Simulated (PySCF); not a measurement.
# [TcSe2]+: structure of the triplet

The task is one start of a wider search on [TcSe2]+: the triplet, built as side-on. It is relaxed, tested by its Hessian and followed downhill if it is a saddle.

The runs use PySCF 2.14.0; PBE, basis Tc def2-SVP with ECP28, Se def2-SVP, scalar-relativistic core potentials, no spin–orbit coupling, density fitting.

### Step 1. Starting geometry

3 atoms, charge 1, spin multiplicity 3.

Bond lengths: Tc1–Se2 2.513 Å, Tc1–Se3 2.513 Å, Se2–Se3 2.340 Å. Angles: Se2–Tc1–Se3 55.5°, Tc1–Se2–Se3 62.3°, Tc1–Se3–Se2 62.3°.

Z-matrix (Å, degrees; charge 1 multiplicity 3):
```
Tc
Se 1 2.5132
Se 2 2.3400 1 62.25
```

### Step 2. Finding the electronic state

One driver script runs all steps and calls PySCF; scf.py shows how it sets up the SCF of each step. The optimiser is the driver's own. After this first run the driver tries any further starts and a stability analysis.

File scf.py:

```python
from pyscf import gto, scf, dft
mol = gto.M(atom='''
Tc     0.000000     0.000000     0.000000
Se     1.170000     0.000000     2.224200
Se    -1.170000     0.000000     2.224200''',
    basis={'Tc': 'def2-SVP', 'Se': 'def2-SVP'},
    ecp={'Tc': 'def2-SVP'},
    charge=1, spin=2)
mf = dft.UKS(mol, xc='PBE')
mf.grids.atom_grid = (50, 194)
aux = {'Tc': 'def2-universal-JKFIT', 'Se': 'def2-universal-JKFIT'}
mf = mf.density_fit(auxbasis=aux)
mf.conv_tol = 1e-08
mf.diis_space = 10
mf.max_cycle = 60
mf.init_guess = 'minao'
mf.verbose = 4
mf.kernel()
```

Started as:

```bash
OMP_NUM_THREADS=2 python axn.py task.json out
```

The log of the run:

```text
init E= -4872.82939700981
[... the frontier-level lines of each cycle are left out ...]
cycle= 1 E= -4881.38259890759  delta_E= -8.55  |g|= 1.28  |ddm|= 2.44
cycle= 2 E= -4872.31228337847  delta_E= 9.07  |g|= 2.84  |ddm|= 5.46
cycle= 3 E= -4881.77897785326  delta_E= -9.47  |g|= 0.963  |ddm|= 5.41
cycle= 4 E= -4882.02810442063  delta_E= -0.249  |g|= 0.569  |ddm|= 2.03
cycle= 5 E= -4881.92011068248  delta_E= 0.108  |g|= 0.825  |ddm|= 1.98
cycle= 6 E= -4882.2144543951  delta_E= -0.294  |g|= 0.458  |ddm|= 0.422
cycle= 7 E= -4882.25794219352  delta_E= -0.0435  |g|= 0.375  |ddm|= 0.271
cycle= 8 E= -4882.34345816286  delta_E= -0.0855  |g|= 0.0865  |ddm|= 0.39
cycle= 9 E= -4882.34477925037  delta_E= -0.00132  |g|= 0.0691  |ddm|= 0.112
cycle= 10 E= -4882.3479660528  delta_E= -0.00319  |g|= 0.0139  |ddm|= 0.0759
cycle= 11 E= -4882.34810810013  delta_E= -0.000142  |g|= 0.00229  |ddm|= 0.0258
cycle= 12 E= -4882.34811425512  delta_E= -6.15e-06  |g|= 0.00107  |ddm|= 0.012
cycle= 13 E= -4882.34811564322  delta_E= -1.39e-06  |g|= 0.000482  |ddm|= 0.00428
cycle= 14 E= -4882.34811639915  delta_E= -7.56e-07  |g|= 0.000182  |ddm|= 0.0064
cycle= 15 E= -4882.34811646202  delta_E= -6.29e-08  |g|= 0.000106  |ddm|= 0.00195
cycle= 16 E= -4882.34811646122  delta_E= 8.03e-10  |g|= 0.000123  |ddm|= 0.000371
cycle= 17 E= -4882.3481164728  delta_E= -1.16e-08  |g|= 4.06e-05  |ddm|= 0.000294
cycle= 18 E= -4882.34811647468  delta_E= -1.88e-09  |g|= 6.43e-06  |ddm|= 0.00018
Extra cycle  E= -4882.34811647474  delta_E= -6.18e-11  |g|= 5.59e-06  |ddm|= 4.01e-05
converged SCF energy = -4882.34811647474  <S^2> = 2.5740941  2S+1 = 3.3610082
```

This step, with its further starts and checks, ran for 27 s (2 threads of Arm Neoverse V2, shared host).

Energies from each starting density:

```csv
start,energy (Eh)
the minimal-basis guess,-4882.348116
a thermally smeared density,-4882.348116
a smeared PBE density,-4882.348116
```

The test of internal stability and the other starts found no lower solution of this spin.

### Step 3. Side-on start, triplet: relaxation

The program finds C2v symmetry in the start, which this walk keeps. Threshold on the gradient: 0.0003 Eh/bohr, with a further test on the energy change.

Edit scf.py of step 2 so:

```diff
@@ -3,3 +3,3 @@
-Tc     0.000000     0.000000     0.000000
-Se     1.170000     0.000000     2.224200
-Se    -1.170000     0.000000     2.224200''',
+Tc     0.000000     0.000000    -1.373967
+Se     1.170000     0.000000     0.850233
+Se    -1.170000     0.000000     0.850233''',
@@ -16 +15,0 @@
-mf.init_guess = 'minao'
```

Steps of the walk:

```csv
step,energy (Eh),change (kJ/mol),largest symmetric gradient (Eh/bohr)
0,-4882.348116,0.00,0.03280
1,-4882.351960,-10.09,0.02009
2,-4882.353347,-13.73,0.00595
3,-4882.353490,-14.11,0.00115
4,-4882.353496,-14.12,0.00014
5,-4882.353496,-14.12,0.00001
```

The walk took 16 s.

Geometry (Å) and forces (eV/Å) at some steps:

```
step 0
Tc   0.000   0.000  -1.374   0.000   0.000   1.687
Se   1.170   0.000   0.850  -1.015   0.000  -0.843
Se  -1.170   0.000   0.850   1.014   0.000  -0.843
step 1
Tc   0.000   0.000  -1.336   0.000   0.000   1.033
Se   1.151   0.000   0.831  -0.348   0.000  -0.516
Se  -1.151   0.000   0.831   0.348   0.000  -0.516
step 3
Tc   0.000   0.000  -1.289   0.001   0.000   0.059
Se   1.148   0.000   0.808   0.019   0.000  -0.030
Se  -1.148   0.000   0.808  -0.020   0.000  -0.029
step 5
Tc   0.000   0.000  -1.286  -0.001   0.000   0.000
Se   1.149   0.000   0.806   0.001   0.000   0.001
Se  -1.149   0.000   0.806   0.000   0.000  -0.001
```

End point (C2v, 5 steps, 14.1 kJ/mol gained): Se–Se 2.298 Å, Tc–Se 2.387 Å (×2); Se–Se–Tc 61.2° (×2), Se–Tc–Se 57.5°.

### Step 4. Frequencies

The point is checked on the finer grid, and tightened if its gradient asks for it. The Hessian and the dipole derivatives come from central differences of analytic gradients, with steps of 0.02 bohr.

Edit scf.py of step 3 so:

```diff
@@ -3,3 +3,3 @@
-Tc     0.000000     0.000000    -1.373967
-Se     1.170000     0.000000     0.850233
-Se    -1.170000     0.000000     0.850233''',
+Tc     0.000000     0.000000    -1.292340
+Se     1.149424     0.000000     0.799746
+Se    -1.149424     0.000000     0.799746''',
@@ -10 +10 @@
-mf.grids.atom_grid = (50, 194)
+mf.grids.atom_grid = (75, 302)
@@ -13 +13 @@
-mf.conv_tol = 1e-08
+mf.conv_tol = 1e-10
```

The driver hands on the density of the step before, so the log starts near convergence.

SCF at the final geometry:

```text
init E= -4882.35364522651
[... the frontier-level lines of each cycle are left out ...]
cycle= 1 E= -4882.35364522644  delta_E= 6.55e-11  |g|= 1.12e-05  |ddm|= 1.47e-05
cycle= 2 E= -4882.35364522193  delta_E= 4.51e-09  |g|= 8.56e-05  |ddm|= 0.000107
cycle= 3 E= -4882.3536452265  delta_E= -4.57e-09  |g|= 1.56e-06  |ddm|= 9.46e-05
cycle= 4 E= -4882.35364522651  delta_E= -1.46e-11  |g|= 7.36e-07  |ddm|= 3.35e-06
Extra cycle  E= -4882.3536452265  delta_E= 1.09e-11  |g|= 3.19e-06  |ddm|= 6.19e-06
converged SCF energy = -4882.3536452265  <S^2> = 2.3242893  2S+1 = 3.2089184
```

The whole step took 38 s.

Geometry: C2v; Se–Se 2.299 Å, Tc–Se 2.387 Å (×2); Se–Se–Tc 61.2° (×2), Se–Tc–Se 57.6°.

Harmonic modes (main isotopes):

```tsv
symmetry	ω (cm⁻¹)	IR (km/mol)	μ (u)
b2	120	1.2	84.33
a1	243	1.0	88.13
a1	344	2.0	82.00
```

No imaginary mode, so this is a minimum.

Constants and moments:

- Dipole moment about the centre of mass: 3.01 D
- Highest occupied level: -9.87 eV
- Lowest empty level: -10.06 eV
- Rotational constants: 0.07983, 0.06304, 0.03522 cm⁻¹
- Zero-point energy: 4.2 kJ/mol
- Principal polarisabilities: 45.1, 76.7, 80.1 bohr³
- Principal traceless quadrupole moments about the centre of mass: -9.79, -0.67, 10.46 D Å
- Entropy at 298.15 K and 1 bar (electronic part: spin only): 326.6 J/(mol K)
- Heat capacity Cp at 298.15 K: 55.4 J/(mol K)
- Enthalpy at 298.15 K above 0 K: 14.02 kJ/mol
- Rotational symmetry number: 2
- Spin squared ⟨S²⟩: 2.324

Populations by atom (charges in e):

```
 atom  Mulliken  Löwdin  polar tensor  spin (Mulliken)  Mayer order to Tc1
  Tc1      0.45   -0.04          0.73             2.63                   –
Se2,3      0.27    0.52          0.14            -0.31                1.46
```

Outer orbital energies (eV). α occupied: -14.80, -14.10, -13.92, -13.11, -12.02, -11.79, -11.15, -10.65; empty: -10.06, -9.26, -8.14, -7.20. β occupied: -24.87, -21.37, -14.82, -14.10, -13.76, -12.76, -11.40, -9.87; empty: -9.40, -9.36, -9.34, -8.91.

Mulliken populations on Tc1 (outside its core potential): s 2.46, p 6.16, d 5.91, f 0.01.

### Step 5. Outcome

| quantity | value |
| --- | --- |
| minimum | triplet, C2v |
| geometry | Se–Se 2.299 Å, Tc–Se 2.387 Å (×2); Se–Se–Tc 61.2° (×2), Se–Tc–Se 57.6° |
| wavenumbers (cm⁻¹) | 120 (b2), 243 (a1), 344 (a1) |
| dipole moment (centre of mass) | 3.01 D |
| highest occupied, lowest empty level (either spin) | -9.87, -10.06 eV |
| polar-tensor charge of Tc1 | +0.73 e |
| zero-point energy | 4.2 kJ/mol |
| entropy at 298.15 K | 326.6 J/(mol K) |
| ⟨S²⟩ | 2.324 |

**Reading.** The side-on start keeps its C2v symmetry and ends in a minimum. The determinant is spin-contaminated (⟨S²⟩ = 2.32 against 2.00), so it is no pure spin state. In the infrared the band at 344 cm⁻¹ (a1) leads. Most of the spin sits on Tc1 (Mulliken spin 2.63, against 2 for the whole molecule). Only this shape and spin were tried, so other structures or states may lie lower. The determinant is spin-contaminated (⟨S²⟩ = 2.32, pure value 2.00). Open d and f shells are described by one determinant, and the ground state may have another occupation or spin.

The search up to here took 81 s.
